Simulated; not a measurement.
# C2H10AlNO: two geometries relaxed

Aim: relax the geometries before and after the reaction (exchange4), and see whether they are two minima and how far apart in energy. Meant to form: Al1–O7, H6–N2; to break: Al1–N2, H6–O7. The start is a guess near the saddle point, from which both ends are pulled out.

Method: RKS PBE0-D4/6-31G.

## 1. The starting structure

Bond lengths: Al1–N2 2.238 Å, N2–C3 1.452 Å, Al1–H4 1.539 Å, Al1–H5 1.538 Å, Al1–O7 2.177 Å, O7–C8 1.391 Å, N2–H9 1.014 Å, C3–H10 1.096 Å, C3–H11 1.092 Å, C3–H12 1.097 Å, C8–H13 1.094 Å, C8–H14 1.096 Å, C8–H15 1.096 Å. Angles (14 of 22 angles, heavy atoms first): Al1–N2–C3 122.0°, N2–Al1–O7 70.1°, Al1–O7–C8 162.7°, Al1–N2–H9 124.2°, C3–N2–H9 111.2°, N2–Al1–H4 112.8°, N2–Al1–H5 117.2°, H4–Al1–O7 110.9°, H5–Al1–O7 113.8°, N2–C3–H10 111.3°, N2–C3–H11 108.7°, N2–C3–H12 112.0°, O7–C8–H13 110.1°, O7–C8–H14 110.5°.

Structure file:

```xyz
15

Al   -0.9441    1.5127    0.4158
N    -0.7185   -0.1189   -1.0996
C     0.1589    0.0143   -2.2488
H    -0.0468    2.7279    0.1221
H    -2.3301    1.6883    1.0595
H    -0.0636   -0.3966    0.0371
O     0.2164   -0.1254    1.2581
C     0.8524   -0.9806    2.1525
H    -1.3870   -0.8693   -1.2333
H    -0.4136    0.1540   -3.1724
H     0.7925    0.8916   -2.1061
H     0.8050   -0.8626   -2.3770
H     0.9951   -0.4789    3.1144
H     0.2498   -1.8819    2.3158
H     1.8335   -1.2745    1.7620
```

## 2. A restrained relaxation towards end A

Springs on the bonds that form and break draw the guess towards this end; the thresholds are loose.

input.yaml

```yaml
crystal:
  periodic: [false, false, false]
  atoms:
    - { symbol: Al, position_ang: [-0.9441, 1.5127, 0.4158] }
    - { symbol: "N", position_ang: [-0.7185, -0.1189, -1.0996] }
    - { symbol: C, position_ang: [0.1589, 0.0143, -2.2488] }
    - { symbol: H, position_ang: [-0.0468, 2.7279, 0.1221] }
    - { symbol: H, position_ang: [-2.3301, 1.6883, 1.0595] }
    - { symbol: H, position_ang: [-0.0636, -0.3966, 0.0371] }
    - { symbol: O, position_ang: [0.2164, -0.1254, 1.2581] }
    - { symbol: C, position_ang: [0.8524, -0.9806, 2.1525] }
    - { symbol: H, position_ang: [-1.387, -0.8693, -1.2333] }
    - { symbol: H, position_ang: [-0.4136, 0.154, -3.1724] }
    - { symbol: H, position_ang: [0.7925, 0.8916, -2.1061] }
    - { symbol: H, position_ang: [0.805, -0.8626, -2.377] }
    - { symbol: H, position_ang: [0.9951, -0.4789, 3.1144] }
    - { symbol: H, position_ang: [0.2498, -1.8819, 2.3158] }
    - { symbol: H, position_ang: [1.8335, -1.2745, 1.762] }
basis:
  gaussian: { orbitals: "6-31G" }
hamiltonian:
  xc: pbe0
  dispersion: d4
relax:
  f_tol: 0.15
  max_steps: 25
  restrain:
    - { distance: [0, 6], at: 3.17, k: 30.0 }
    - { distance: [5, 1], at: 2.32, k: 30.0 }
    - { distance: [0, 1], at: 1.92, k: 30.0 }
    - { distance: [5, 6], at: 0.97, k: 30.0 }
```

Started as:

```sh
> dft run input.yaml --threads 1 --pin off --max-ram 2048MiB --backend cpu --events-out ev --progress --plain --runs-dir out
```

The log of the run:

```text
Warning: RAYON_NUM_THREADS=1 ignored (pool sized by the plan → 1); use --threads N
The last accepted step is kept in <dir> (removed where the run ends without a failure and the disk answers)
Engine: dft, aarch64-unknown-linux-gnu
Functional definition: PBE0
  parameter a = 0.25
  parameter kappa = 0.804
  parameter beta = 0.06672455060314922
  exchange = (1 - a)*pbe_x(kappa = kappa, mu = beta*pi^2/3) + a*exact_x
  correlation = pbe_c(beta = beta)
1006 factors; integrals over basis functions are off by at most 1.7e-4 eV
mean field evaluation 1: about -12351.2670 eV, gradient 5.8e1 eV
mean field evaluation 2: about -12341.0772 eV, gradient 8.8e1 eV
mean field evaluation 4: about -12358.3285 eV, gradient 4.1e0 eV
mean field evaluation 8: about -12358.3534 eV, gradient 3.6e-1 eV
mean field -12358.35373686 eV, -454.1611230367 hartree, gradient 6.8e-5 eV, S^2 0.000000; 0 other end points of the search recorded, 0 dependent functions left out
the calculation of the forces begins
reference -12358.35377023 eV, -454.1611242631 hartree; 25, 25 occupied and 44, 44 virtual orbitals, 1006 factors
relax step   1: F+E_penalty+E_count = -12358.56778504 eV  Δ(F+E_penalty+E_count) = +0.000e0 eV  max|allowed force component| = 3.177e0 eV/Å  E_restraint = 32.14355371 eV  max|allowed force component, restraints' pulls added| = 3.314e1 eV/Å  Δτ_max = 0.0000 Å  (24 SCF iters, accepted)
  distance Al 0 - O 6 = 2.1771 Å
  distance H 5 - N 1 = 1.3409 Å
  distance Al 0 - N 1 = 2.2382 Å
  distance H 5 - O 6 = 1.2817 Å
these checks for a lower state are left out or cut short: starts, cluster_reference, orbital_swaps, neighbouring_geometries, increment
1006 factors; integrals over basis functions are off by at most 1.5e-4 eV
mean field evaluation 16: about -12356.8253 eV, gradient 1.3e1 eV
mean field -12357.57605398 eV, -454.1325437178 hartree, gradient 7.8e-5 eV, S^2 0.000000; 0 other end points of the search recorded, 0 dependent functions left out
the calculation of the forces begins
reference -12357.57608625 eV, -454.1325449037 hartree; 25, 25 occupied and 44, 44 virtual orbitals, 1006 factors
relax step   2: F+E_penalty+E_count = -12357.78683957 eV  Δ(F+E_penalty+E_count) = +7.809e-1 eV  max|allowed force component| = 5.238e0 eV/Å  E_restraint = 15.18020508 eV  max|allowed force component, restraints' pulls added| = 2.218e1 eV/Å  Δτ_max = 0.1976 Å  (29 SCF iters, accepted)
  distance Al 0 - O 6 = 2.4764 Å
  distance H 5 - N 1 = 1.6471 Å
  distance Al 0 - N 1 = 2.1547 Å
  distance H 5 - O 6 = 1.1216 Å
these checks for a lower state are left out or cut short: starts, cluster_reference, orbital_swaps, neighbouring_geometries, increment
1006 factors; integrals over basis functions are off by at most 1.5e-4 eV
mean field -12357.18568950 eV, -454.1181980877 hartree, gradient 6.5e-6 eV, S^2 0.000000; 0 other end points of the search recorded, 0 dependent functions left out
the calculation of the forces begins
reference -12357.18572084 eV, -454.1181992395 hartree; 25, 25 occupied and 44, 44 virtual orbitals, 1006 factors
relax step   3: F+E_penalty+E_count = -12357.39238265 eV  Δ(F+E_penalty+E_count) = +3.945e-1 eV  max|allowed force component| = 6.253e0 eV/Å  E_restraint = 5.14345615 eV  max|allowed force component, restraints' pulls added| = 9.830e0 eV/Å  Δτ_max = 0.1977 Å  (31 SCF iters, accepted)
  distance Al 0 - O 6 = 2.7213 Å
  distance H 5 - N 1 = 1.9698 Å
  distance Al 0 - N 1 = 2.0575 Å
  distance H 5 - O 6 = 0.9683 Å
these checks for a lower state are left out or cut short: starts, cluster_reference, orbital_swaps, neighbouring_geometries, increment
1006 factors; integrals over basis functions are off by at most 1.5e-4 eV
mean field evaluation 32: about -12357.1526 eV, gradient 2.0e-1 eV
mean field -12357.15289273 eV, -454.1169928286 hartree, gradient 6.3e-6 eV, S^2 0.000000; 0 other end points of the search recorded, 0 dependent functions left out
the calculation of the forces begins
reference -12357.15292396 eV, -454.1169939766 hartree; 25, 25 occupied and 44, 44 virtual orbitals, 1006 factors
relax step   4: F+E_penalty+E_count = -12357.35512750 eV  Δ(F+E_penalty+E_count) = +3.726e-2 eV  max|allowed force component| = 5.692e0 eV/Å  E_restraint = 1.14103691 eV  max|allowed force component, restraints' pulls added| = 4.453e0 eV/Å  Δτ_max = 0.1955 Å  (27 SCF iters, accepted)
  distance Al 0 - O 6 = 2.9374 Å
  distance H 5 - N 1 = 2.1820 Å
  distance Al 0 - N 1 = 1.9651 Å
  distance H 5 - O 6 = 0.9399 Å
these checks for a lower state are left out or cut short: starts, cluster_reference, orbital_swaps, neighbouring_geometries, increment
1006 factors; integrals over basis functions are off by at most 1.6e-4 eV
mean field -12357.91122349 eV, -454.1448609701 hartree, gradient 2.1e-5 eV, S^2 0.000000; 0 other end points of the search recorded, 0 dependent functions left out
the calculation of the forces begins
reference -12357.91125538 eV, -454.1448621422 hartree; 25, 25 occupied and 44, 44 virtual orbitals, 1006 factors
relax step   5: F+E_penalty+E_count = -12358.10847506 eV  Δ(F+E_penalty+E_count) = -7.533e-1 eV  max|allowed force component| = 2.273e0 eV/Å  E_restraint = 0.06705249 eV  max|allowed force component, restraints' pulls added| = 1.098e0 eV/Å  Δτ_max = 0.1947 Å  (30 SCF iters, accepted)
  distance Al 0 - O 6 = 3.1118 Å
  distance H 5 - N 1 = 2.3001 Å
  distance Al 0 - N 1 = 1.8956 Å
  distance H 5 - O 6 = 0.9793 Å
these checks for a lower state are left out or cut short: starts, cluster_reference, orbital_swaps, neighbouring_geometries, increment
1006 factors; integrals over basis functions are off by at most 1.6e-4 eV
mean field -12358.29019570 eV, -454.1587879421 hartree, gradient 2.2e-5 eV, S^2 0.000000; 0 other end points of the search recorded, 0 dependent functions left out
the calculation of the forces begins
reference -12358.29022839 eV, -454.1587891433 hartree; 25, 25 occupied and 44, 44 virtual orbitals, 1006 factors
relax step   6: F+E_penalty+E_count = -12358.48548117 eV  Δ(F+E_penalty+E_count) = -3.770e-1 eV  max|allowed force component| = 1.389e0 eV/Å  E_restraint = 0.03855272 eV  max|allowed force component, restraints' pulls added| = 7.237e-1 eV/Å  Δτ_max = 0.1963 Å  (27 SCF iters, accepted)
  distance Al 0 - O 6 = 3.1361 Å
  distance H 5 - N 1 = 2.3194 Å
  distance Al 0 - N 1 = 1.8829 Å
  distance H 5 - O 6 = 0.9635 Å
these checks for a lower state are left out or cut short: starts, cluster_reference, orbital_swaps, neighbouring_geometries, increment
1006 factors; integrals over basis functions are off by at most 1.6e-4 eV
mean field -12358.38271543 eV, -454.1621879794 hartree, gradient 2.2e-5 eV, S^2 0.000000; 0 other end points of the search recorded, 0 dependent functions left out
the calculation of the forces begins
reference -12358.38274887 eV, -454.1621892084 hartree; 25, 25 occupied and 44, 44 virtual orbitals, 1006 factors
relax step   7: F+E_penalty+E_count = -12358.57555663 eV  Δ(F+E_penalty+E_count) = -9.008e-2 eV  max|allowed force component| = 1.026e0 eV/Å  E_restraint = 0.03277136 eV  max|allowed force component, restraints' pulls added| = 6.548e-1 eV/Å  Δτ_max = 0.1942 Å  (28 SCF iters, accepted)
  distance Al 0 - O 6 = 3.1600 Å
  distance H 5 - N 1 = 2.3279 Å
  distance Al 0 - N 1 = 1.8780 Å
  distance H 5 - O 6 = 0.9861 Å
these checks for a lower state are left out or cut short: starts, cluster_reference, orbital_swaps, neighbouring_geometries, increment
1006 factors; integrals over basis functions are off by at most 1.6e-4 eV
mean field evaluation 64: about -12358.3957 eV, gradient 2.1e-5 eV
mean field -12358.39566457 eV, -454.1626638514 hartree, gradient 2.1e-5 eV, S^2 0.000000; 0 other end points of the search recorded, 0 dependent functions left out
the calculation of the forces begins
reference -12358.39569793 eV, -454.1626650774 hartree; 25, 25 occupied and 44, 44 virtual orbitals, 1006 factors
relax step   8: F+E_penalty+E_count = -12358.59192041 eV  Δ(F+E_penalty+E_count) = -1.636e-2 eV  max|allowed force component| = 1.223e0 eV/Å  E_restraint = 0.02910352 eV  max|allowed force component, restraints' pulls added| = 3.301e-1 eV/Å  Δτ_max = 0.2000 Å  (27 SCF iters, accepted)
  distance Al 0 - O 6 = 3.1592 Å
  distance H 5 - N 1 = 2.3165 Å
  distance Al 0 - N 1 = 1.8784 Å
  distance H 5 - O 6 = 0.9791 Å
these checks for a lower state are left out or cut short: starts, cluster_reference, orbital_swaps, neighbouring_geometries, increment
1006 factors; integrals over basis functions are off by at most 1.6e-4 eV
mean field -12358.40321484 eV, -454.1629413187 hartree, gradient 1.9e-5 eV, S^2 0.000000; 0 other end points of the search recorded, 0 dependent functions left out
the calculation of the forces begins
reference -12358.40324814 eV, -454.1629425424 hartree; 25, 25 occupied and 44, 44 virtual orbitals, 1006 factors
relax step   9: F+E_penalty+E_count = -12358.59911678 eV  Δ(F+E_penalty+E_count) = -7.196e-3 eV  max|allowed force component| = 1.143e0 eV/Å  E_restraint = 0.03019900 eV  max|allowed force component, restraints' pulls added| = 1.086e-1 eV/Å  Δτ_max = 0.0896 Å  (28 SCF iters, accepted)
  distance Al 0 - O 6 = 3.1614 Å
  distance H 5 - N 1 = 2.3138 Å
  distance Al 0 - N 1 = 1.8767 Å
  distance H 5 - O 6 = 0.9746 Å
1006 factors; integrals over basis functions are off by at most 1.6e-4 eV
mean field -12358.40321484 eV, -454.1629413187 hartree, gradient 1.9e-5 eV, S^2 0.000000; 1 other end points of the search recorded, 0 dependent functions left out
the calculation of the forces begins
reference -12358.40324814 eV, -454.1629425424 hartree; 25, 25 occupied and 44, 44 virtual orbitals, 1006 factors
Total energy: -12358.59915008 eV, -454.1701418062 hartree
Atom 0 at    -1.326467     1.731002    -0.151757 Å, force     0.518659    -1.142858    -0.624248 eV/Å
Atom 1 at    -0.969744     0.235531    -1.227935 Å, force    -0.190819     0.911882     0.887903 eV/Å
Atom 2 at     0.115389     0.111713    -2.196462 Å, force     0.005683     0.013768    -0.054168 eV/Å
Atom 3 at    -0.317666     2.961021    -0.318026 Å, force     0.012065     0.023893    -0.004859 eV/Å
Atom 4 at    -2.660662     1.669680     0.721336 Å, force    -0.086250    -0.025464     0.047456 eV/Å
Atom 5 at     0.298302    -0.542372     0.544199 Å, force    -0.135742    -0.009724    -0.256379 eV/Å
Atom 6 at     0.658420    -0.194401     1.380297 Å, force    -0.106380     0.212964     0.038042 eV/Å
Atom 7 at     1.064095    -1.238256     2.284728 Å, force    -0.018365     0.020831    -0.015430 eV/Å
Atom 8 at    -1.652258    -0.511758    -1.282400 Å, force    -0.004196    -0.018314    -0.011558 eV/Å
Atom 9 at    -0.243558     0.121890    -3.235702 Å, force     0.004343    -0.000053     0.005539 eV/Å
Atom 10 at     0.804669     0.953340    -2.079108 Å, force     0.009577    -0.002469    -0.001831 eV/Å
Atom 11 at     0.697504    -0.811176    -2.057191 Å, force     0.001464     0.012524    -0.006778 eV/Å
Atom 12 at     1.345899    -0.747198     3.216301 Å, force     0.003287     0.005051    -0.005478 eV/Å
Atom 13 at     0.252608    -1.946951     2.495782 Å, force     0.005383    -0.000393     0.002772 eV/Å
Atom 14 at     1.933369    -1.791965     1.906036 Å, force    -0.018708    -0.001641    -0.000983 eV/Å
Dipole moment:    -0.015787    -0.524619    -0.172095 e Å
```

Run time: 45 s. Hardware: 1 thread of Arm Neoverse V2, shared host; peak memory 0.17 GiB.

Step by step:

```csv
step,energy from step 1 (eV),largest force component (eV/Å)
1,0.0000,3.1767
2,0.7809,5.2380
3,1.1754,6.2529
4,1.2127,5.6924
5,0.4593,2.2735
6,0.0823,1.3890
7,-0.0078,1.0258
8,-0.0241,1.2233
9,-0.0313,1.1429
```

Step 1 is the start. Energies and forces in the table leave out the springs, which the log lists apart; the run stops on the force with the springs' pull added.

After: Bond lengths: Al1–N2 1.877 Å, N2–C3 1.460 Å, Al1–H4 1.599 Å, Al1–H5 1.596 Å, H6–O7 0.975 Å, O7–C8 1.440 Å, N2–H9 1.014 Å, C3–H10 1.100 Å, C3–H11 1.094 Å, C3–H12 1.100 Å, C8–H13 1.090 Å, C8–H14 1.098 Å, C8–H15 1.098 Å. Angles (14 of 19 angles, heavy atoms first): Al1–N2–C3 126.1°, Al1–N2–H9 119.4°, C3–N2–H9 113.7°, N2–Al1–H4 115.7°, N2–Al1–H5 116.2°, N2–C3–H10 112.6°, N2–C3–H11 109.4°, N2–C3–H12 112.4°, H6–O7–C8 112.6°, O7–C8–H13 106.4°, O7–C8–H14 112.4°, O7–C8–H15 111.8°, H4–Al1–H5 127.9°, H10–C3–H11 107.5°.

Pairs that crossed the distance rule for bonds on the way: came closer H6–O7; moved apart Al1–O7.

## 3. Relaxing end A

It starts where the restrained run ended.

input.yaml

```yaml
crystal:
  periodic: [false, false, false]
  atoms:
    - { symbol: Al, position_ang: [-1.326467, 1.731002, -0.151757] }
    - { symbol: "N", position_ang: [-0.969744, 0.235531, -1.227935] }
    - { symbol: C, position_ang: [0.115389, 0.111713, -2.196462] }
    - { symbol: H, position_ang: [-0.317666, 2.961021, -0.318026] }
    - { symbol: H, position_ang: [-2.660662, 1.66968, 0.721336] }
    - { symbol: H, position_ang: [0.298302, -0.542372, 0.544199] }
    - { symbol: O, position_ang: [0.65842, -0.194401, 1.380297] }
    - { symbol: C, position_ang: [1.064095, -1.238256, 2.284728] }
    - { symbol: H, position_ang: [-1.652258, -0.511758, -1.2824] }
    - { symbol: H, position_ang: [-0.243558, 0.12189, -3.235702] }
    - { symbol: H, position_ang: [0.804669, 0.95334, -2.079108] }
    - { symbol: H, position_ang: [0.697504, -0.811176, -2.057191] }
    - { symbol: H, position_ang: [1.345899, -0.747198, 3.216301] }
    - { symbol: H, position_ang: [0.252608, -1.946951, 2.495782] }
    - { symbol: H, position_ang: [1.933369, -1.791965, 1.906036] }
basis:
  gaussian: { orbitals: "6-31G" }
hamiltonian:
  xc: pbe0
  dispersion: d4
relax:
  f_tol: 0.03
  max_steps: 50
```

Started as:

```sh
> dft run input.yaml --threads 1 --pin off --max-ram 2048MiB --backend cpu --events-out ev --progress --plain --runs-dir out
```

The log of the run, shortened:

```text
Warning: RAYON_NUM_THREADS=1 ignored (pool sized by the plan → 1); use --threads N
[...]
[... 1 set-up line as earlier in the session ...]
[...]
1004 factors; integrals over basis functions are off by at most 1.6e-4 eV
[...]
mean field -12358.40320671 eV, -454.1629410201 hartree, gradient 3.5e-5 eV, S^2 0.000000; 0 other end points of the search recorded, 0 dependent functions left out
[...]
reference -12358.40323899 eV, -454.1629422064 hartree; 25, 25 occupied and 44, 44 virtual orbitals, 1004 factors
[...]
relax step  16: F+E_penalty+E_count = -12360.23056518 eV  Δ(F+E_penalty+E_count) = -4.514e-2 eV  max|allowed force component| = 3.640e-1 eV/Å  Δτ_max = 0.2000 Å  (26 SCF iters, accepted)
[...]
1004 factors; integrals over basis functions are off by at most 1.6e-4 eV
[...]
mean field -12360.02930091 eV, -454.2226988797 hartree, gradient 1.1e-5 eV, S^2 0.000000; 0 other end points of the search recorded, 0 dependent functions left out
[...]
reference -12360.02933330 eV, -454.2227000699 hartree; 25, 25 occupied and 44, 44 virtual orbitals, 1004 factors
```

(Part 1 of 3 ends here.)
